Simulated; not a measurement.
CH₃F₂ISi, SMILES C[Si](F)(F)I: vertical energies of changing the electron count, run with the DFT code, driven from Python.

Script `ip.py`:
```python
# -*- coding: utf-8 -*-
'''Vertical ionisation energy and electron affinity of CH3F2ISi.'''

import logging
import sys

import dft as az

logging.basicConfig(stream=sys.stdout, format='%(levelname)s %(message)s')
logger = logging.getLogger('run')
logger.setLevel(logging.INFO)


def total_energy(molecule, charge=0, unpaired=0):
    calc = (
        molecule.calculation()
        .basis(gaussian='def2-SVPD')
        .correlation('mp2')  # correlation on top of the mean field
    )
    if charge:
        calc = calc.charge(charge)
    if unpaired:
        calc = calc.spin('collinear', total=unpaired)
    return calc.run(threads=1).report['free_energy_ev']


def main():
    geometry_ang = [
        ('C', (-0.6679, -0.4636, 0.6004)),
        ('Si', (0.6284, 0.1693, -0.5151)),
        ('F', (2.0125, -0.2512, 0.0958)),
        ('F', (0.5397, -0.4939, -1.9605)),
        ('I', (0.5377, 2.5971, -0.7545)),
        ('H', (-0.6863, -1.4915, 0.6968)),
        ('H', (-0.6078, 0.0161, 1.5946)),
        ('H', (-1.6642, -0.1393, 0.1867)),
    ]
    ch3f2isi = az.Crystal.molecule()
    for symbol, xyz in geometry_ang:
        ch3f2isi = ch3f2isi.atom(symbol, xyz)

    # delta-SCF style differences, no relaxation
    parent = total_energy(ch3f2isi, 0, 0)
    cation = total_energy(ch3f2isi, 1, 1)
    logger.info(f'E(N)   = {parent:.5f} eV')
    logger.info(f'E(N-1) = {cation:.5f} eV  (1 unpaired)')
    logger.info(f'vertical ionisation energy {cation - parent:.3f} eV')
    anion = total_energy(ch3f2isi, -1, 1)
    logger.info(f'E(N+1) = {anion:.5f} eV  (1 unpaired)')
    logger.info(f'vertical electron affinity {parent - anion:.3f} eV' + ('' if anion < parent else ' (unbound in this basis)'))
    logger.info(f'fundamental gap IP - EA = {cation + anion - 2 * parent:.3f} eV')


if __name__ == '__main__':
    main()
```

What does it cost to change the electron count at this fixed geometry?

At this unrelaxed geometry removing an electron costs 10.32 eV and an added one is unbound in this basis (by 1.15 eV).

The output:

Output of `python ip.py`:
```text
INFO E(N)   = -22442.69615 eV
INFO E(N-1) = -22432.37623 eV  (1 unpaired)
INFO vertical ionisation energy 10.320 eV
INFO E(N+1) = -22441.54203 eV  (1 unpaired)
INFO vertical electron affinity -1.154 eV (unbound in this basis)
INFO fundamental gap IP - EA = 11.474 eV
```

Notes:
- Total energies depend on the basis set; only differences at equal settings carry meaning.
- The geometry is a force-field or estimated start, not a minimum of this method, and the basis set is short of its limit. All parts are taken at fixed geometry, without zero-point energy. At an unrelaxed start these energies can be a whole eV from those at the minimum, and a small affinity can change sign.
- def2 sets replace the cores of elements past krypton by effective core potentials.
- A negative electron affinity means that the anion is unbound here; its size hangs on the basis and tends to about zero as the basis grows, and so does its part in any gap built on it.
- Wall time of the script: 65 s on 1 thread of Arm Neoverse V1, with other jobs on the host, peak memory 0.69 GiB.
